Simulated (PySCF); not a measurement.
# C3H10AsNSi: runs on many settings

Which settings matter for C3H10AsNSi (`C=CCN[SiH2][AsH2]`), and how do bad ones show?

Computed with PySCF 2.14.0, with density-fitted response routines of our own, on a single molecule in the gas phase. Atoms are numbered from 0 throughout.

### 1 The starting structure

16 atoms, charge 0, multiplicity 1; geometry from: GFN2-xTB.

Bonds of the start (Å): C0–C1 1.32, C1–C2 1.50, C2–N3 1.44, N3–Si4 1.72, Si4–As5 2.32, C0–H6 1.08, C0–H7 1.08, C1–H8 1.08, C2–H9 1.10, C2–H10 1.10, N3–H11 1.01, Si4–H12 1.47, Si4–H13 1.48, As5–H14 1.50, As5–H15 1.50.

### 2 TDDFT and polarisability: PBE0/def2-SVPD

Job settings and geometry (Å):

```
{"job": {"kind": "uv", "xc": "PBE0", "basis": "def2-SVPD", "nstates": 3, "ntriplets": 2, "tda": false, "scf": {"conv": 0.1, "max_cycle": 52}}, "charge": 0, "multiplicity": 1}
C      2.101235     0.300584    -0.769586
C      1.617846     1.006214     0.234478
C      0.541360     0.553668     1.180915
N      0.041967    -0.780127     0.986827
Si    -1.216864    -1.189300    -0.118520
As    -2.766128     0.534788    -0.009680
H      1.740677    -0.689161    -0.994642
H      2.877702     0.682131    -1.410025
H      1.996022     1.998788     0.443084
H      0.923824     0.652243     2.207271
H     -0.309341     1.248021     1.091010
H      0.762653    -1.468621     1.141706
H     -1.730590    -2.460863     0.415482
H     -0.755065    -1.484047    -1.494991
H     -3.686197    -0.164019    -0.966606
H     -2.146699     1.268645    -1.168063
```

Method: TDDFT PBE0/def2-SVPD, vertical, gas phase, core orbitals frozen in the response.

Command:

```bash
$ OMP_NUM_THREADS=1 python probes_run.py task.json out
```

This one command runs all jobs of the session in turn.

Output:

```text
final grid: 123336 points
cycle   1  E = -2699.3171076136  dE = -2.623e-01  |g| = 4.262e-01  |ddm| = 5.883e+00
cycle   2  E = -2699.2992768177  dE =  1.783e-02  |g| = 5.078e-01  |ddm| = 1.764e+00
cycle   3  E = -2699.3579750484  dE = -5.870e-02  |g| = 8.186e-02  |ddm| = 1.025e+00
converged SCF energy = -2699.3579750484

Static polarisability (au): isotropic 102.758, principal 90.858 101.577 115.839

Singlet excitations
state   eV       nm        f      main configurations
  1   5.8266    212.8   0.00888   H->L 0.93
  2   6.1216    202.5   0.00555   H->L+1 0.66, H->L+2 0.20
  3   6.1793    200.6   0.01210   H->L+2 0.33, H-1->L 0.27, H->L+3 0.13

Triplet excitations (Tamm-Dancoff, eV): 4.5069 5.4026
```

Wall time 36 s (1 thread of Intel Xeon Platinum 8488C, shared host); peak memory 0.84 GiB.

A normal end doesn't make this result sound: the SCF threshold of 0.1 Eh is far too loose.

### 3 TDDFT and polarisability: PBE/def2-SVPD

Same as in step 2 but for these lines:

```diff
@@ -1,2 +1,2 @@
-{"job": {"kind": "uv", "xc": "PBE0", "basis": "def2-SVPD", "nstates": 3, "ntriplets": 2, "tda": false, "scf": {"conv": 0.1, "max_cycle": 52}}, "charge": 0, "multiplicity": 1}
+{"job": {"kind": "uv", "xc": "PBE", "basis": "def2-SVPD", "nstates": 12, "ntriplets": 5, "tda": false, "scf": {"damp": 0.2}}, "charge": 0, "multiplicity": 1}
 C      2.101235     0.300584    -0.769586
```

Method: TDDFT PBE/def2-SVPD, vertical, gas phase, core orbitals frozen in the response.

Output:

```text
damping 0.20 in the first 6 cycles
final grid: 123336 points
cycle   1  E = -2699.1531742084  dE = -3.442e-01  |g| = 5.975e-01  |ddm| = 6.296e+00
cycle   2  E = -2699.1307512391  dE =  2.242e-02  |g| = 6.632e-01  |ddm| = 2.302e+00
cycle   3  E = -2699.0582250485  dE =  7.253e-02  |g| = 8.788e-01  |ddm| = 2.500e+00
cycle   4  E = -2698.7658468278  dE =  2.924e-01  |g| = 1.357e+00  |ddm| = 4.565e+00
cycle   5  E = -2698.3714635051  dE =  3.944e-01  |g| = 1.952e+00  |ddm| = 5.481e+00
cycle   6  E = -2692.3059807566  dE =  6.065e+00  |g| = 4.018e+00  |ddm| = 1.757e+01
cycle   7  E = -2649.0452985334  dE =  4.326e+01  |g| = 1.199e+01  |ddm| = 6.478e+01
cycle   8  E = -2684.2536305336  dE = -3.521e+01  |g| = 6.361e+00  |ddm| = 5.691e+01
cycle   9  E = -2697.7223767344  dE = -1.347e+01  |g| = 2.489e+00  |ddm| = 1.230e+01
cycle  10  E = -2696.6613367184  dE =  1.061e+00  |g| = 2.108e+00  |ddm| = 6.330e+00
cycle  11  E = -2698.8465488752  dE = -2.185e+00  |g| = 1.117e+00  |ddm| = 5.955e+00
cycle  12  E = -2699.1301038761  dE = -2.836e-01  |g| = 6.283e-01  |ddm| = 2.473e+00
cycle  13  E = -2699.2061851970  dE = -7.608e-02  |g| = 3.272e-01  |ddm| = 1.249e+00
cycle  14  E = -2699.2305170295  dE = -2.433e-02  |g| = 1.541e-01  |ddm| = 6.878e-01
cycle  15  E = -2699.2368738193  dE = -6.357e-03  |g| = 2.136e-02  |ddm| = 2.695e-01
cycle  16  E = -2699.2369689519  dE = -9.513e-05  |g| = 5.592e-03  |ddm| = 4.868e-02
cycle  17  E = -2699.2369766419  dE = -7.690e-06  |g| = 2.114e-03  |ddm| = 1.585e-02
cycle  18  E = -2699.2369781825  dE = -1.541e-06  |g| = 4.328e-04  |ddm| = 5.150e-03
cycle  19  E = -2699.2369782481  dE = -6.563e-08  |g| = 1.149e-04  |ddm| = 1.163e-03
cycle  20  E = -2699.2369782513  dE = -3.210e-09  |g| = 4.496e-05  |ddm| = 2.665e-04
cycle  21  E = -2699.2369782518  dE = -5.157e-10  |g| = 1.133e-05  |ddm| = 1.052e-04
converged SCF energy = -2699.2369782518

Static polarisability (au): isotropic 106.237, principal 93.485 105.295 119.932

Singlet excitations
state   eV       nm        f      main configurations
  1   4.6890    264.4   0.00055   H->L 0.99
  2   4.9816    248.9   0.00277   H->L+1 0.99
  3   5.0873    243.7   0.00183   H->L+2 0.99
  4   5.1741    239.6   0.00813   H->L+3 1.00
  5   5.6381    219.9   0.00947   H-1->L 0.47, H->L+4 0.37, H-2->L 0.11
  6   5.6821    218.2   0.00861   H->L+4 0.60, H-1->L 0.23
  7   5.7944    214.0   0.00817   H-2->L 0.34, H-1->L+1 0.33, H-2->L+1 0.21
  8   6.0058    206.4   0.01276   H-1->L+1 0.45, H-2->L+1 0.31, H-2->L 0.11
  9   6.0409    205.2   0.00342   H-1->L+2 0.46, H-2->L+2 0.45
 10   6.0891    203.6   0.01429   H-1->L+3 0.71, H-2->L+3 0.15
 11   6.2180    199.4   0.02494   H-2->L+3 0.62, H-2->L+2 0.11, H-1->L+2 0.08
 12   6.2781    197.5   0.02851   H->L+5 0.89

Triplet excitations (Tamm-Dancoff, eV): 4.5205 4.6952 4.8520 4.9812 5.1079
```

Run time: 70 s. Hardware: 1 thread of Intel Xeon Platinum 8488C, shared host; peak memory 0.93 GiB.

The orbitals next to the gap, with their largest atomic shares:

| orbital | eV | atoms |
| --- | --- | --- |
| HOMO−3 | -7.82 | As5 30 %, Si4 26 %, H12 18 % |
| HOMO−2 | -6.56 | C0 27 %, C1 25 %, As5 15 % |
| HOMO−1 | -6.42 | As5 46 %, C0 11 %, Si4 10 % |
| HOMO | -5.53 | N3 53 %, Si4 11 %, C2 8 % |
| LUMO | -0.89 | C0 22 %, C1 21 %, As5 16 % |
| LUMO+1 | -0.61 | As5 17 %, Si4 15 %, C1 14 % |
| LUMO+2 | -0.47 | As5 42 %, Si4 22 %, H15 16 % |

With each of the 12 states as a Gaussian band of 0.4 eV half-width at 1/e, the curve within the window shown has maxima at 202 nm (ε 3,500) L/(mol cm). Beyond the last state computed it falls off for lack of states. The curve at chosen wavelengths:

nm, ε (L/mol/cm) and a bar:
```
      188       1337 ###########
      193       2452 #####################
      197       3170 ###########################
      202       3490 ##############################
      206       3294 ############################
      211       2744 ########################
      215       2252 ###################
      220       1707 ###############
      224       1361 ############
      229       1047 #########
      234        844 #######
      238        733 ######
      243        621 #####
      247        535 #####
      252        425 ####
      256        339 ###
      261        242 ##
      266        164 #
      270        116 #
      275         72 #
      279         49 
      284         29 
      288         19 
      293         11 
      297          7 
      302          4
```

Further results of this job:

| property | computed |
| --- | --- |
| dipole moment (D) | 0.95 |
| polarisability (Å³) | 15.74 |
| HOMO–LUMO gap (eV) | 4.64 |
| −ε(HOMO) (eV) | 5.53 |

### 4 Ultraviolet spectrum: CAM-B3LYP/pcSseg-1

Same as in step 3 but for these lines:

```diff
@@ -1,2 +1,2 @@
-{"job": {"kind": "uv", "xc": "PBE", "basis": "def2-SVPD", "nstates": 12, "ntriplets": 5, "tda": false, "scf": {"damp": 0.2}}, "charge": 0, "multiplicity": 1}
+{"job": {"kind": "uv", "xc": "CAM-B3LYP", "basis": "pcSseg-1", "nstates": 6, "ntriplets": 2, "tda": false, "scf": {"aux": "def2-universal-jkfit"}}, "charge": 0, "multiplicity": 1}
 C      2.101235     0.300584    -0.769586
```

Level: TDDFT CAM-B3LYP/pcSseg-1, vertical, gas phase, core orbitals frozen in the response.

Output:

```text
final grid: 123336 points
cycle   1  E = -2700.1607627613  dE = -2.228e-01  |g| = 7.887e-01  |ddm| = 3.590e+00
cycle   2  E = -2700.1721072898  dE = -1.134e-02  |g| = 6.034e-01  |ddm| = 7.199e-01
cycle   3  E = -2700.2137330252  dE = -4.163e-02  |g| = 1.161e-01  |ddm| = 4.424e-01
cycle   4  E = -2700.2160970991  dE = -2.364e-03  |g| = 3.370e-02  |ddm| = 1.101e-01
cycle   5  E = -2700.2163060708  dE = -2.090e-04  |g| = 5.839e-03  |ddm| = 2.779e-02
cycle   6  E = -2700.2163126932  dE = -6.622e-06  |g| = 1.999e-03  |ddm| = 8.993e-03
cycle   7  E = -2700.2163136751  dE = -9.819e-07  |g| = 4.102e-04  |ddm| = 2.805e-03
cycle   8  E = -2700.2163137255  dE = -5.042e-08  |g| = 1.758e-04  |ddm| = 6.268e-04
cycle   9  E = -2700.2163137351  dE = -9.508e-09  |g| = 5.686e-05  |ddm| = 3.176e-04
cycle  10  E = -2700.2163137359  dE = -8.845e-10  |g| = 1.907e-05  |ddm| = 7.854e-05
converged SCF energy = -2700.2163137359

Static polarisability (au): isotropic 89.637, principal 78.287 90.328 100.295

Singlet excitations
state   eV       nm        f      main configurations
  1   6.1831    200.5   0.01072   H->L 0.74, H->L+2 0.08
  2   6.4779    191.4   0.00837   H-1->L 0.37, H->L+2 0.35, H-1->L+1 0.10
  3   6.5518    189.2   0.00931   H->L+1 0.49, H->L+3 0.15, H-1->L 0.12
  4   6.7513    183.6   0.02453   H->L+3 0.36, H->L+2 0.30, H->L+4 0.21
  5   7.0185    176.7   0.00456   H->L+1 0.30, H->L+3 0.14, H-1->L+3 0.14
  6   7.1810    172.7   0.00938   H->L+4 0.36, H-1->L+1 0.25, H-1->L+3 0.10

Triplet excitations (Tamm-Dancoff, eV): 4.5857 5.6649
```

It took 37 s on 1 thread of Intel Xeon Platinum 8488C, shared host; peak memory 0.95 GiB.

This run: HOMO -8.20 eV, LUMO 1.24 eV; lowest singlet 6.18 eV.

[end of part 1 of 2]
